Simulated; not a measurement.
**YRh: a line through an energy map**

Program: an electronic-structure code. Level of theory: DFT PBE, scalar-relativistic, plane waves, PAW. These are calculated values, not measurements.

## (1) The structure to begin with

The structure is cubic, space group Pm-3m (No. 221). Conventional cell: a = 3.434 Å, b = 3.434 Å, c = 3.434 Å, α = 90.00°, β = 90.00°, γ = 90.00°. Y (site symmetry m-3m) has 8 Rh at 2.97 Å as nearest neighbours. Rh (site symmetry m-3m) has 8 Y at 2.97 Å as nearest neighbours.

Structure file:

```cif
data_structure
_symmetry_space_group_name_H-M 'Pm-3m'
_symmetry_Int_Tables_number 221
_cell_length_a 3.4339
_cell_length_b 3.4339
_cell_length_c 3.4339
_cell_angle_alpha 90.000
_cell_angle_beta 90.000
_cell_angle_gamma 90.000
_cell_volume 40.49
loop_
_atom_site_label
_atom_site_type_symbol
_atom_site_symmetry_multiplicity
_atom_site_Wyckoff_symbol
_atom_site_fract_x
_atom_site_fract_y
_atom_site_fract_z
_atom_site_occupancy
Y1 Y 1 b 0.50000 0.50000 0.50000 1
Rh1 Rh 1 a 0.00000 0.00000 0.00000 1
```

It is the result of an earlier relaxation at this level (volume 20.25 Å³/atom; gap on the mesh: none (metal)).

## (2) Plan of the line

The energy is mapped over a normal mode and a strain (zone-centre modes of the cell shown) (x along [1 0 0], y along [0 1 0], z along [0 0 1] of the conventional cell).

The axes are (1) amplitude of mode 5 (138 cm⁻¹), largest displacement in the unstrained cell: 11 values from −0.227 Å; (2) equal normal strain along x, y and z: 7 values from −2.50 %.

Nothing else is relaxed (the pattern is fixed in fractional coordinates). Energies count from the relaxed high-symmetry cell. Points are written as (first, second).

The modes come from a phonon run on the reference cell, made beforehand.

The patterns, per unit of each coordinate (Å):

| atom | x1 | y1 | z1 |
| --- | --- | --- | --- |
| Y1 | 0.000 | 1.000 | 0.000 |
| Rh2 | 0.000 | -0.864 | 0.000 |

## (3) Grid point (−0.227 Å, −0.83 %)

input.yaml reads:

```yaml
crystal:
  lattice:
    - [3.4054353045, 0.0, 0.0]
    - [0.0, 3.4054353045, 0.0]
    - [0.0, 0.0, 3.4054353045]
  atoms:
    - { symbol: "Y", position: [0.5, 0.4338951177, 0.5] }
    - { symbol: Rh, position: [0.0, 0.057111722, 0.0] }
basis:
  ecutwfc: 420
kpoints:
  mp_grid: { grid: [14, 14, 14] }
hamiltonian:
  xc: pbe
scf:
  occupations: { method: gaussian, width: 0.15 }
output:
  forces: true
  stress: true
  eigenvalues: true
```

Started as:

```
dft run input.yaml --threads 1 --pin off --max-ram 2048MiB --backend cpu --events-out ev --progress --plain --runs-dir out
```

Q: Estimate wall time and peak memory on 1 thread of Arm Neoverse V2, shared host.

About 12 s, with a peak of 0.48 GiB.
